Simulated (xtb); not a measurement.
# SnF4 (SMILES [F][Sn]([F])([F])[F]): GFN2-xTB

What is the energy change on altering one bond length of SnF4 at GFN2-xTB? 

The calculation is run with xtb 6.7.1.

5 further runs of the same task are left out: 5 set aside as unsound or not needed.

## 1. Starting point

SnF4: 5 atoms, total charge 0, spin state singlet. SMILES: `[F][Sn]([F])([F])[F]`. The shape comes from GFN2-xTB, which is rough for such elements, and wasn't checked as a minimum.

Bond lengths: Sn1–F2 1.915 Å, Sn1–F3 1.915 Å, Sn1–F4 1.915 Å, Sn1–F5 1.915 Å. Angles: F2–Sn1–F3 109.5°, F2–Sn1–F4 109.5°, F2–Sn1–F5 109.4°, F3–Sn1–F4 109.4°, F3–Sn1–F5 109.5°, F4–Sn1–F5 109.5°.

## 2. Energy and forces at GFN2-xTB

struc.xyz

```xyz
5
F4Sn
Sn     0.00002000     0.00032000     0.00039000
F      0.01050000    -0.01909000     1.91557000
F      1.80186000     0.01101000    -0.64898000
F     -0.90990000     1.56751000    -0.61917000
F     -0.90248000    -1.55976000    -0.64781000
```

Launch:

```
xtb --gfn2 --grad -- struc.xyz > xtb.out
```

Output:

```text
* xtb version 6.7.1
   ID    Z sym.   atoms
    1   50 Sn     1
    2    9 F      2-5

           -------------------------------------------------
          |                Calculation Setup                |
           -------------------------------------------------

          program call               : xtb --gfn2 --grad -- struc.xyz
          coordinate file            : struc.xyz
          omp threads                :                     1

           -------------------------------------------------
          |                 G F N 2 - x T B                 |
           -------------------------------------------------

      * Hamiltonian:
        H0-scaling (s, p, d)           1.850000    2.230000    2.230000
        zeta-weighting                 0.500000
      * Dispersion:
        s8                             2.700000
        a1                             0.520000
        a2                             5.000000
        s9                             5.000000
      * Repulsion:
        kExp                           1.500000    1.000000
        rExp                           1.000000
      * Coulomb:
        alpha                          2.000000
        third order                    shell-resolved
        anisotropic                    true
        a3                             3.000000
        a5                             4.000000
        cn-shift                       1.200000
        cn-exp                         4.000000
        max-rad                        5.000000

          ...................................................
          :                      SETUP                      :
          :.................................................:
          :  # basis functions                  26          :
          :  # atomic orbitals                  25          :
          :  # shells                           11          :
          :  # electrons                        32          :
          :  max. iterations                   250          :
          :  Hamiltonian                  GFN2-xTB          :
          :  restarted?                      false          :
          :  GBSA solvation                  false          :
          :  PC potential                    false          :
          :  electronic temp.          300.0000000     K    :
          :  accuracy                    1.0000000          :
          :  -> integral cutoff          0.2500000E+02      :
          :  -> integral neglect         0.1000000E-07      :
          :  -> SCF convergence          0.1000000E-05 Eh   :
          :  -> wf. convergence          0.1000000E-03 e    :
          :  Broyden damping             0.4000000          :
          :  net charge                          0          :
          :  unpaired electrons                  0          :
          ...................................................

 iter      E             dE          RMSdq      gap      omega  full diag
   1    -15.8225425 -0.158225E+02  0.176E+01    3.37       0.0  T
   2    -16.9448400 -0.112230E+01  0.167E+01   17.26       1.0  T
   3    -20.5396867 -0.359485E+01  0.710E+00    5.30       1.0  T
   4    -21.0532744 -0.513588E+00  0.340E+00    4.21       1.0  T
   5    -21.0441139  0.916043E-02  0.188E+00    4.22       1.0  T
   6    -21.0936749 -0.495609E-01  0.785E-01    3.94       1.0  T
   7    -21.0886208  0.505406E-02  0.768E-01    3.91       1.0  T
   8    -21.0955343 -0.691355E-02  0.266E-01    3.99       1.0  T
   9    -21.0953666  0.167747E-03  0.267E-01    3.99       1.0  T
  10    -21.0956965 -0.329877E-03  0.209E-02    3.98       2.1  T
  11    -21.0957025 -0.603120E-05  0.823E-03    3.98       5.4  T
  12    -21.0957028 -0.295188E-06  0.377E-03    3.98      11.9  T
  13    -21.0957028 -0.344631E-07  0.238E-04    3.98     187.6  T
  14    -21.0957028 -0.249607E-09  0.224E-04    3.98     199.8  T

   *** convergence criteria satisfied after 14 iterations ***

         #    Occupation            Energy/Eh            Energy/eV
      -------------------------------------------------------------
         1        2.0000           -0.9743531             -26.5135
       ...           ...                  ...                  ...
        10        2.0000           -0.5661077             -15.4046
        11        2.0000           -0.5583445             -15.1933
        12        2.0000           -0.5583344             -15.1931
        13        2.0000           -0.5583274             -15.1929
        14        2.0000           -0.5579353             -15.1822
        15        2.0000           -0.5579206             -15.1818
        16        2.0000           -0.5579108             -15.1815 (HOMO)
        17                         -0.4117998             -11.2056 (LUMO)
        18                         -0.1679932              -4.5713
        19                         -0.1679458              -4.5700
        20                         -0.1678514              -4.5675
        21                         -0.1577136              -4.2916
       ...                                ...                  ...
        25                          0.2908764               7.9151
      -------------------------------------------------------------
                  HL-Gap            0.1461110 Eh            3.9759 eV
             Fermi-level           -0.4848553 Eh          -13.1936 eV

 SCC (total)                   0 d,  0 h,  0 min,  0.004 sec
 SCC setup                      ...        0 min,  0.000 sec (  3.353%)
 Dispersion                     ...        0 min,  0.000 sec (  0.939%)
 classical contributions        ...        0 min,  0.000 sec (  0.483%)
 integral evaluation            ...        0 min,  0.000 sec ( 12.648%)
 iterations                     ...        0 min,  0.002 sec ( 61.292%)
 molecular gradient             ...        0 min,  0.001 sec ( 19.501%)
 printout                       ...        0 min,  0.000 sec (  1.424%)

         :::::::::::::::::::::::::::::::::::::::::::::::::::::
         ::                     SUMMARY                     ::
         :::::::::::::::::::::::::::::::::::::::::::::::::::::
         :: total energy             -21.089019916857 Eh    ::
         :: gradient norm              0.000077766989 Eh/a0 ::
         :: HOMO-LUMO gap              3.975881946744 eV    ::
         ::.................................................::
         :: SCC energy               -21.095702109877 Eh    ::
         :: -> isotropic ES           -0.005907680742 Eh    ::
         :: -> anisotropic ES          0.000679763330 Eh    ::
         :: -> anisotropic XC         -0.007492021253 Eh    ::
         :: -> dispersion             -0.002315661368 Eh    ::
         :: repulsion energy           0.006682193020 Eh    ::
         :: add. restraining           0.000000000000 Eh    ::
         :: total charge               0.000000000000 e     ::
         :::::::::::::::::::::::::::::::::::::::::::::::::::::

           -------------------------------------------------
          |                Property Printout                |
           -------------------------------------------------

    * Orbital Energies and Occupations

         #    Occupation            Energy/Eh            Energy/eV
      -------------------------------------------------------------
         1        2.0000           -0.9743531             -26.5135
       ...           ...                  ...                  ...
         4        2.0000           -0.8588923             -23.3717
         5        2.0000           -0.7630375             -20.7633
         6        2.0000           -0.5778742             -15.7248
         7        2.0000           -0.5778624             -15.7244
         8        2.0000           -0.5778536             -15.7242
         9        2.0000           -0.5661148             -15.4048
        10        2.0000           -0.5661077             -15.4046
        11        2.0000           -0.5583445             -15.1933
        12        2.0000           -0.5583344             -15.1931
        13        2.0000           -0.5583274             -15.1929
        14        2.0000           -0.5579353             -15.1822
        15        2.0000           -0.5579206             -15.1818
        16        2.0000           -0.5579108             -15.1815 (HOMO)
        17                         -0.4117998             -11.2056 (LUMO)
        18                         -0.1679932              -4.5713
        19                         -0.1679458              -4.5700
        20                         -0.1678514              -4.5675
        21                         -0.1577136              -4.2916
        22                         -0.1576422              -4.2897
        23                          0.2907015               7.9104
        24                          0.2907463               7.9116
        25                          0.2908764               7.9151
      -------------------------------------------------------------
                  HL-Gap            0.1461110 Eh            3.9759 eV
             Fermi-level           -0.4848553 Eh          -13.1936 eV

     #   Z          covCN         q      C6AA      α(0)
     1  50 Sn       2.838     0.672   358.814    37.424
     2   9 F        0.710    -0.168    10.920     3.902
     3   9 F        0.710    -0.168    10.920     3.902
     4   9 F        0.710    -0.168    10.920     3.902
     5   9 F        0.710    -0.168    10.920     3.902

 Mol. C6AA /au·bohr⁶  :        986.551821
 Mol. C8AA /au·bohr⁸  :      69019.001232
 Mol. α(0) /au        :         53.032338

Wiberg/Mayer (AO) data.
largest (>0.10) Wiberg bond orders for each atom

 ---------------------------------------------------------------------------
     #   Z sym  total        # sym  WBO       # sym  WBO       # sym  WBO
 ---------------------------------------------------------------------------
     1  50 Sn   3.215 --     4 F    0.804     2 F    0.804     3 F    0.804
                             5 F    0.804
     2   9 F    1.301 --     1 Sn   0.804     5 F    0.166     3 F    0.166
                             4 F    0.166
     3   9 F    1.301 --     1 Sn   0.804     4 F    0.166     2 F    0.166
                             5 F    0.166
     4   9 F    1.301 --     1 Sn   0.804     3 F    0.166     5 F    0.166
                             2 F    0.166
     5   9 F    1.301 --     1 Sn   0.804     2 F    0.166     4 F    0.166
                             3 F    0.166
 ---------------------------------------------------------------------------

Topologies differ in total number of bonds
Writing topology from bond orders to xtbtopo.mol

molecular dipole:
                 x           y           z       tot (Debye)
 q only:        0.000       0.001       0.001
   full:        0.000       0.001       0.002       0.006
molecular quadrupole (traceless):
                xx          xy          yy          xz          yz          zz
 q only:        0.001      -0.002       0.000       0.001       0.003      -0.002
  q+dip:        0.002      -0.002       0.001       0.002       0.005      -0.003
   full:        0.004      -0.003       0.001       0.003       0.008      -0.005

           -------------------------------------------------
          | TOTAL ENERGY              -21.089019916857 Eh   |
          | GRADIENT NORM               0.000077766989 Eh/α |
          | HOMO-LUMO GAP               3.975881946744 eV   |
           -------------------------------------------------

------------------------------------------------------------------------
------------------------------------------------------------------------
 total:
 * wall-time:     0 d,  0 h,  0 min,  0.012 sec
 *  cpu-time:     0 d,  0 h,  0 min,  0.012 sec
 * ratio c/w:     0.998 speedup
 SCF:
 * wall-time:     0 d,  0 h,  0 min,  0.004 sec
 *  cpu-time:     0 d,  0 h,  0 min,  0.004 sec
 * ratio c/w:     0.999 speedup
```

Standard error:

```text
normal termination of xtb
```

It took 0.034 s on 1 thread of AMD EPYC 9R45 (Zen 5), shared host.

(Continued in part 2 of 2.)
